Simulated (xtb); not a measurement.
# GFN1-xTB run of HfN2H5ClO (SMILES [NH2][Hf]([NH2])([OH])[Cl])

What is the vertical ionisation energy of HfN2H5ClO at GFN1-xTB? 

The results are computed with xtb 6.7.1.

4 further runs of the same task are left out: 4 set aside as unsound or not needed.

### 1 The molecule

HfN2H5ClO: 10 atoms, total charge 0, spin state singlet. SMILES: `[NH2][Hf]([NH2])([OH])[Cl]`. Geometry: relaxed at PBE0-D4/def2-TZVP. This is one conformer, not always the lowest.

Bond lengths: N1–Hf2 2.023 Å, Hf2–N3 2.029 Å, Hf2–O4 1.925 Å, Hf2–Cl5 2.385 Å, N1–H6 1.011 Å, N1–H7 1.010 Å, N3–H8 1.011 Å, N3–H9 1.010 Å, O4–H10 0.953 Å. Some angles: N1–Hf2–N3 105.6°, N1–Hf2–O4 106.7°, N1–Hf2–Cl5 112.9°, N3–Hf2–O4 112.2°, N3–Hf2–Cl5 108.0°, O4–Hf2–Cl5 111.3°, Hf2–N1–H6 124.9°, Hf2–N1–H7 125.9°, Hf2–N3–H8 125.7°, Hf2–N3–H9 125.5°.

### 2 Energy and gradient at GFN1-xTB

Contents of mol.xyz:

```xyz
10

N      1.53190     0.93840    -0.22260
Hf    -0.20380    -0.06890    -0.48080
N     -1.21000     0.11910     1.27110
O      0.26710    -1.89740    -0.85720
Cl    -1.56310     0.85040    -2.21150
H      1.61310     1.94390    -0.15430
H      2.45830     0.53680    -0.24640
H     -2.16900    -0.15620     1.43280
H     -0.83430     0.50760     2.12390
H      0.19290    -2.82510    -0.65220
```

Command:

```bash
$ xtb mol.xyz --grad --gfn 1 > mol.out 2> xtb.err
```

Log:

```text
* xtb version 6.7.1
[...]
          :  # basis functions                  42          :
[...]
          :  # electrons                        32          :
[...]
          :  Hamiltonian                  GFN1-xTB          :
[...]
          :  net charge                          0          :
          :  unpaired electrons                  0          :
[...]
   *** convergence criteria satisfied after 21 iterations ***
[...]
         ::                     SUMMARY                     ::
         :::::::::::::::::::::::::::::::::::::::::::::::::::::
         :: total energy             -19.315918372690 Eh    ::
         :: gradient norm              0.039434788319 Eh/a0 ::
         :: HOMO-LUMO gap              2.610672497086 eV    ::
         ::.................................................::
         :: SCC energy               -19.439307975843 Eh    ::
         :: -> electrostatic           0.196427178034 Eh    ::
         :: repulsion energy           0.126597916252 Eh    ::
         :: dispersion energy         -0.003208313098 Eh    ::
         :: halogen bond corr.         0.000000000000 Eh    ::
         :: add. restraining           0.000000000000 Eh    ::
         :: total charge              -0.000000000000 e     ::
         :::::::::::::::::::::::::::::::::::::::::::::::::::::
[...]
        16        2.0000           -0.3967275             -10.7955 (HOMO)
        17                         -0.3007870              -8.1848 (LUMO)
[...]
     #   Z sym  total        # sym  WBO       # sym  WBO       # sym  WBO
 ---------------------------------------------------------------------------
     1   7 N    3.005 --     2 Hf   1.168     7 H    0.890     6 H    0.887
     2  72 Hf   4.484 --     1 N    1.168     3 N    1.145     4 O    1.042
                             5 Cl   0.906
     3   7 N    2.992 --     2 Hf   1.145     9 H    0.894     8 H    0.889
     4   8 O    1.935 --     2 Hf   1.042    10 H    0.825
     5  17 Cl   0.982 --     2 Hf   0.906
     6   1 H    0.948 --     1 N    0.887
     7   1 H    0.946 --     1 N    0.890
     8   1 H    0.947 --     3 N    0.889
     9   1 H    0.950 --     3 N    0.894
    10   1 H    0.868 --     4 O    0.825
 ---------------------------------------------------------------------------
[...]
          | TOTAL ENERGY              -19.315918372690 Eh   |
          | GRADIENT NORM               0.039434788319 Eh/α |
          | HOMO-LUMO GAP               2.610672497086 eV   |
           -------------------------------------------------
[...]
```

Standard error:

```text
normal termination of xtb
```

Wall time 0.043 s (1 thread of Intel Xeon Platinum 8375C at 2.90GHz (Ice Lake), shared host).

### 3 The doublet cation

Contents of .CHRG:

```
1
```

Contents of .UHF:

```
1
```

Contents of struc.tmol:

```
$coord
      2.894871450314      1.773318995349     -0.420653035342  n
     -0.385126184199     -0.130202129987     -0.908580320720  hf
     -2.286568610797      0.225066381443      2.402030877012  n
      0.504745847888     -3.585566348865     -1.619873234029  o
     -2.953830905403      1.607023096382     -4.179129324610  cl
      3.048317211634      3.673438613660     -0.291584741030  h
      4.645513732168      1.014404983699     -0.465628517108  h
     -4.098815964313     -0.295175220667      2.707599591364  h
     -1.576598505775      0.959224980860      4.013589316093  h
      0.364528169440     -5.338665274680     -1.232479378481  h
$end
```

Command:

```bash
$ xtb struc.tmol --grad --gfn 1 > struc.out
```

Log:

```text
* xtb version 6.7.1
[...]
          :  # basis functions                  42          :
[...]
          :  # electrons                        31          :
[...]
          :  Hamiltonian                  GFN1-xTB          :
[...]
          :  net charge                          1          :
          :  unpaired electrons                  1          :
[...]
   *** convergence criteria satisfied after 23 iterations ***
[...]
         ::                     SUMMARY                     ::
         :::::::::::::::::::::::::::::::::::::::::::::::::::::
         :: total energy             -18.806747174501 Eh    ::
         :: gradient norm              0.063783133628 Eh/a0 ::
         :: HOMO-LUMO gap              3.184603893046 eV    ::
         ::.................................................::
         :: SCC energy               -18.930136777650 Eh    ::
         :: -> electrostatic           0.262792043081 Eh    ::
         :: repulsion energy           0.126597916248 Eh    ::
         :: dispersion energy         -0.003208313098 Eh    ::
         :: halogen bond corr.         0.000000000000 Eh    ::
         :: add. restraining           0.000000000000 Eh    ::
         :: total charge               1.000000000000 e     ::
         :::::::::::::::::::::::::::::::::::::::::::::::::::::
[...]
        16        1.2654           -0.6169243             -16.7874 (HOMO)
        17                         -0.4998923             -13.6028 (LUMO)
[...]
     #   Z sym  total        # sym  WBO       # sym  WBO       # sym  WBO
 ---------------------------------------------------------------------------
     1   7 n    2.822 --     2 hf   0.911     6 h    0.870     7 h    0.869
     2  72 hf   4.317 --     4 o    1.173     5 cl   1.138     1 n    0.911
                             3 n    0.903
     3   7 n    2.834 --     2 hf   0.903     9 h    0.874     8 h    0.871
     4   8 o    2.027 --     2 hf   1.173    10 h    0.780
     5  17 cl   1.332 --     2 hf   1.138
     6   1 h    0.921 --     1 n    0.870
     7   1 h    0.915 --     1 n    0.869
     8   1 h    0.918 --     3 n    0.871
     9   1 h    0.921 --     3 n    0.874
    10   1 h    0.826 --     4 o    0.780
 ---------------------------------------------------------------------------
[...]
          | TOTAL ENERGY              -18.806747174501 Eh   |
          | GRADIENT NORM               0.063783133628 Eh/α |
          | HOMO-LUMO GAP               3.184603893046 eV   |
           -------------------------------------------------
[...]
```

Standard error:

```text
normal termination of xtb
```

Wall time 0.052 s (1 thread of Intel Xeon Platinum 8375C at 2.90GHz (Ice Lake), shared host).

### 4 Results

Level: GFN1-xTB.

| quantity | value |
| --- | --- |
| singlet HfN2H5ClO: total energy | -19.31592 Eh |
| singlet HfN2H5ClO: dipole moment | 4.78 D |
| singlet HfN2H5ClO: HOMO energy | -10.80 eV |
| singlet HfN2H5ClO: LUMO energy | -8.18 eV |
| singlet HfN2H5ClO: HOMO–LUMO gap | 2.61 eV |
| singlet HfN2H5ClO: dispersion energy | -8.42 kJ/mol |
| singlet HfN2H5ClO: largest force on an atom | 1.173 eV/Å |
| doublet cation: total energy | -18.80675 Eh |
| doublet cation: HOMO energy (partly filled) | -16.79 eV |
| doublet cation: LUMO energy | -13.60 eV |
| doublet cation: dispersion energy | -8.42 kJ/mol |
| doublet cation: largest force on an atom | 2.077 eV/Å |
| vertical ionisation energy (to the doublet cation) | 13.855 eV |

Removing an electron at fixed nuclei costs 13.86 eV (1337 kJ/mol). The largest force (singlet HfN2H5ClO) is 1.17 eV/Å: the shape isn't a stationary point for this species at this level. xTB total energies overstate such differences by several eV unless an empirical shift is taken off; none is applied here.
